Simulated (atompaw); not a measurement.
**A PAW (atompaw) potential for Pt, from input to tests**

Do these settings give a usable potential? It is generated, then checked for scattering, ghosts and hardness.

Program: atompaw 4.2.0.5. Reference atom: PBEsol, scalar-relativistic, spherical and spin-unpolarised. All values are calculated.

## 1. Starting point

The settings as typed:

```
element                 : platinum (Pt, Z = 78)
type                    : PAW
frozen core             : [Kr] 4d10
valence charge          : 32
reference configuration : 4f14 5s2 5p6 5d9 6s1 6p0
partial waves           : 5s (bound): rc 1.10 bohr; 6s (bound): rc 2.30 bohr; 5p (bound): rc 1.50 bohr; 6p (bound, empty): rc 2.30 bohr; 5d (bound): rc 2.30 bohr; 5d channel at 0.65 Ry: rc 2.20 bohr; 4f (bound): rc 0.55 bohr; 4f channel at -2.85 Ry: rc 0.55 bohr
local potential         : troulliermartins scheme with l = 4 at 1 Ry, radius 1.95 bohr
core correction         : smooth core density matched at 1.35 bohr
augmentation charge     : besselshape compensation charge, radius 1.70 bohr; PAW radius 2.30 bohr; waves and projectors: custom rrkj gramschmidtortho
```

## 2. Generating the potential

Pt.input

```
Pt 78
GGA-PBESOL scalarrelativistic loggrid 2001 logderivrange -9 5 351
6 6 5 4 0 0
6 0 1
6 1 0
5 2 9
0 0 0
c
c
c
c
v
v
c
c
c
v
v
c
c
v
v
3
2.30 1.70 1.95 1.35
n
n
y
0.65
n
y
-2.85
n
custom rrkj gramschmidtortho besselshape
4 1 troulliermartins
1.10
2.30
1.50
2.30
2.30
2.20
0.55
0.55
PWSCFOUT
UPFDX 0.0125d0 UPFXMIN -7.d0 UPFZMESH 78.d0
END
```

Command:

```
$ atompaw < Pt.input > Pt.log
```

What the program wrote to the file Pt (summary file):

```text
 Completed calculations for Pt (AE)

 Exchange-correlation type: GGA, Perdew-Burke-Ernzerhof modified (PBEsol)

 Radial integration grid is logarithmic 
 r0 =   8.7953405E-05 h =   6.8603656E-03   n =      2001 rmax =   8.0000000E+01

 Scalar relativistic calculation

 AEatom converged in  37 iterations
   nz     =  78.00
   delta  =       4.372274862743E-15

 All Electron Orbital energies:         
  n  l      occupancy      energy
  1  0      2.0000000E+00 -5.7631285E+03
  2  0      2.0000000E+00 -1.0124423E+03
  3  0      2.0000000E+00 -2.3780082E+02
  4  0      2.0000000E+00 -5.1074564E+01
  5  0      2.0000000E+00 -7.4881657E+00
  6  0      1.0000000E+00 -4.1877799E-01
  2  1      6.0000000E+00 -8.7742347E+02
  3  1      6.0000000E+00 -1.9849111E+02
  4  1      6.0000000E+00 -3.8184400E+01
  5  1      6.0000000E+00 -4.1189461E+00
  6  1      0.0000000E+00 -5.7213760E-02
  3  2      1.0000000E+01 -1.5587722E+02
  4  2      1.0000000E+01 -2.2540584E+01
  5  2      9.0000000E+00 -4.5329920E-01
  4  3      1.4000000E+01 -5.1551243E+00

 Total energy
   Total                    :   -36816.73028869364498

 ---
 Completed calculations for Pt (SC)

 Exchange-correlation type: GGA, Perdew-Burke-Ernzerhof modified (PBEsol)

 Radial integration grid is logarithmic 
 r0 =   8.7953405E-05 h =   6.8603656E-03   n =      2001 rmax =   8.0000000E+01

 Scalar relativistic calculation

 SCatom converged in   4 iterations
   nz     =  78.00
   delta  =       1.943116282789E-15

 Valence Electron Orbital energies:         
  n  l      occupancy      energy
   5  0      2.0000000E+00 -7.4881657E+00
   6  0      1.0000000E+00 -4.1877799E-01
   5  1      6.0000000E+00 -4.1189461E+00
   6  1      0.0000000E+00 -5.7213760E-02
   5  2      9.0000000E+00 -4.5329919E-01
   4  3      1.4000000E+01 -5.1551243E+00

 Total energy
   Total                    :   -36816.73028867696121
   Valence                  :    -1664.19523375326844

 PAW parameters: 
       lmax =            3
         rc =    2.3052303091633086     
        irc =         1484
   rc_shape =    1.7045668984823259     
    rc_vloc =    1.9552635383324175     
    rc_core =    1.3499196551999486     
   Vloc: Norm-conserving Troullier-Martins with l= 4;e=   1.0000E+00
   Projector type: RRKJ pseudization + Gram-Schmidt ortho.
   Bessel compensation charge shape zeroed at   1.7046E+00

 Number of basis functions     8
 No.   n  nodes  l      Energy         Cp coeff         Occ
  1    5    4    0   -0.7488166E+01  0.1000000E+01  0.2000000E+01
  2    6    5    0   -0.4187780E+00  0.5240142E+00  0.1000000E+01
  3    5    3    1   -0.4118946E+01  0.1000000E+01  0.6000000E+01
  4    6    4    1   -0.5721376E-01  0.8369430E+00  0.0000000E+00
  5    5    2    2   -0.4532992E+00  0.1000000E+01  0.9000000E+01
  6  999    3    2    0.6500000E+00  0.5330395E+01  0.0000000E+00
  7    4    0    3   -0.5155124E+01  0.1000000E+01  0.1400000E+02
  8  999    1    3   -0.2850000E+01  0.3604204E-02  0.0000000E+00

 Eigenvalues of overlap operator (in the basis of projectors):
    1        9.55918868E-02
    2        2.05829287E-01
    3        4.20722722E-01
    4        1.52163235E+00
    5        1.70353734E+01
    6        2.63536483E+02
    7        5.03138787E+02
    8        2.54767270E+03

 Orbital leakage outside PAW augmentation regions
   orb  is_core?  %out_of_sphere
   1 0    T           0.00
   2 0    T           0.00
   3 0    T          -0.00
   4 0    T           0.00
   5 0    F           0.10
   6 0    F          68.50
   2 1    T          -0.00
   3 1    T           0.00
   4 1    T           0.00
   5 1    F           0.79
   6 1    F          93.91
   3 2    T           0.00
   4 2    T           0.00
   5 2    F          17.89
   4 3    F           0.01

 Summary of PAW energies
   Total valence energy     :  -1664.19525698537336
   Smooth energy            :    726.76409618776461
   One center               :  -2390.95935317313797
   Smooth kinetic           :    840.67657081662253
   Vloc energy              :    -74.51202351128711
   Smooth exch-corr         :    -63.54250580432576
   One-center xc            :   -634.52044249489620
```

Wall time 14 s (1 thread of Intel Xeon Platinum 8488C, shared host).

All-electron and pseudo partial waves u(r) = r·R(r), from the program's wave files:

| r (bohr) | 6p AE | 6p PS | 4f AE | 4f PS |
| --- | --- | --- | --- | --- |
| 0.088 | -0.0271 | -0.0001 | 0.1668 | 0.0180 |
| 0.177 | -0.0461 | -0.0005 | 0.7418 | 0.2262 |
| 0.265 | 0.0646 | -0.0009 | 1.2185 | 0.7303 |
| 0.354 | 0.1041 | -0.0012 | 1.4150 | 1.2371 |
| 0.442 | 0.0617 | -0.0012 | 1.3948 | 1.3863 |
| 0.531 | -0.0148 | -0.0006 | 1.2632 | 1.2635 |
| 0.619 | -0.0870 | 0.0010 | 1.0928 | 1.0928 |
| 0.708 | -0.1396 | 0.0040 | 0.9173 | 0.9173 |
| 0.796 | -0.1672 | 0.0085 | 0.7580 | 0.7580 |
| 0.885 | -0.1724 | 0.0150 | 0.6177 | 0.6177 |
| 0.973 | -0.1596 | 0.0236 | 0.5005 | 0.5005 |
| 1.062 | -0.1335 | 0.0347 | 0.4024 | 0.4024 |
| 1.150 | -0.0990 | 0.0480 | 0.3232 | 0.3232 |
| 1.238 | -0.0593 | 0.0639 | 0.2589 | 0.2589 |
| 1.327 | -0.0166 | 0.0823 | 0.2067 | 0.2067 |
| 1.415 | 0.0263 | 0.1027 | 0.1653 | 0.1653 |
| 1.504 | 0.0689 | 0.1253 | 0.1318 | 0.1318 |
| 1.592 | 0.1095 | 0.1493 | 0.1054 | 0.1054 |
| 1.681 | 0.1483 | 0.1748 | 0.0841 | 0.0841 |
| 1.769 | 0.1842 | 0.2007 | 0.0674 | 0.0674 |
| 1.858 | 0.2179 | 0.2272 | 0.0539 | 0.0539 |
| 1.946 | 0.2485 | 0.2532 | 0.0432 | 0.0432 |
| 2.035 | 0.2768 | 0.2788 | 0.0346 | 0.0346 |
| 2.123 | 0.3023 | 0.3029 | 0.0278 | 0.0278 |
| 2.212 | 0.3255 | 0.3256 | 0.0223 | 0.0223 |
| 2.300 | 0.3462 | 0.3462 | 0.0179 | 0.0179 |

## 3. Logarithmic derivatives

Taken from the files of the generation run. The phase is arctan(r·u′/u) with u = r·R, unwrapped, with energies in Ry. A pole is an energy at which the radial function vanishes at the test radius. The pseudo phase is shifted by a multiple of π to meet the all-electron one at the reference energy. Levels narrower than the energy grid can be missing from the poles. The last column is the largest difference on the grid between −1 and +1 Ry.

```tsv
channel	radius (bohr)	reference (Ry)	poles AE	poles PS	window around the reference with phases within 0.05 rad (Ry)	largest difference near zero (rad)
s	2.31	-0.42	-7.45, 3.07	-7.46, 2.56	below 3.0	0.015
p	2.31	-0.06	-4.00	-4.00, 4.49	below 4.8	0.012
d	2.31	-0.45	0.24	0.24, 3.09	below 2.0	0.005
f	2.31	-5.16	-5.14, 4.70	-5.14, 4.35	below 4.5	0.000
```

Phases (rad) along the scan:

| E (Ry) | s AE | s PS | d AE | d PS |
| --- | --- | --- | --- | --- |
| -9.00 | 1.410 | 1.409 | 1.425 | 1.421 |
| -8.52 | 1.402 | 1.401 | 1.421 | 1.417 |
| -8.04 | 1.388 | 1.387 | 1.417 | 1.412 |
| -7.56 | 1.206 | 1.204 | 1.411 | 1.407 |
| -7.08 | -1.729 | -1.730 | 1.406 | 1.402 |
| -6.60 | -1.747 | -1.749 | 1.400 | 1.395 |
| -6.12 | -1.760 | -1.762 | 1.393 | 1.388 |
| -5.64 | -1.772 | -1.774 | 1.385 | 1.380 |
| -5.16 | -1.785 | -1.787 | 1.376 | 1.371 |
| -4.68 | -1.800 | -1.802 | 1.365 | 1.360 |
| -4.20 | -1.818 | -1.820 | 1.352 | 1.347 |
| -3.72 | -1.840 | -1.843 | 1.336 | 1.330 |
| -3.24 | -1.868 | -1.872 | 1.315 | 1.310 |
| -2.76 | -1.907 | -1.910 | 1.287 | 1.282 |
| -2.28 | -1.961 | -1.964 | 1.246 | 1.240 |
| -1.80 | -2.044 | -2.048 | 1.175 | 1.169 |
| -1.32 | -2.188 | -2.192 | 1.017 | 1.012 |
| -0.84 | -2.480 | -2.482 | 0.369 | 0.364 |
| -0.36 | -3.113 | -3.113 | -1.170 | -1.170 |
| 0.12 | -3.874 | -3.880 | -1.530 | -1.530 |
| 0.60 | -4.269 | -4.281 | -1.656 | -1.656 |
| 1.08 | -4.454 | -4.471 | -1.735 | -1.736 |
| 1.56 | -4.557 | -4.578 | -1.805 | -1.814 |
| 2.04 | -4.623 | -4.651 | -1.883 | -1.942 |
| 2.52 | -4.670 | -4.708 | -1.992 | -2.676 |
| 3.00 | -4.708 | -4.758 | -2.175 | -4.652 |
| 3.48 | -4.739 | -4.812 | -2.546 | -4.853 |
| 3.96 | -4.767 | -4.882 | -3.270 | -4.949 |
| 4.44 | -4.794 | -5.000 | -3.934 | -5.032 |
| 4.92 | -4.822 | -5.304 | -4.254 | -5.126 |

## 4. Cutoff and ghost test in a Bessel basis

A separate test, outside the generator: the pseudo-atom's Hamiltonian at the reference potential is diagonalised in spherical Bessel functions j_l(qr) that vanish at 20 bohr, with q² up to the cutoff.

Even at 400 Ry an occupied level stays 38 mRy from its reference, so no cutoffs are read. The ghost test is not conclusive.

## 5. Summary of results

| quantity | value |
| --- | --- |
| cutoffs | not determined |
| bound ghosts | not determined |
| largest phase difference near zero energy, channels read | 0.015 rad |
| lowest eigenvalue of the overlap (Bessel basis) | 0.150 (d) |
| share of valence orbitals outside the PAW sphere | 5s 0 %, 6s 68 %, 5p 1 %, 6p 94 %, 5d 18 %, 4f 0 % |
| UPF file | written |

What this shows: Even at 400 Ry an occupied level stays 38 mRy from its reference, so no cutoffs are read. Ghosts could not be judged. Near zero energy the phases of the channels with partial waves agree within 0.015 rad. These are tests on the free atom; a crystal test is still owed.
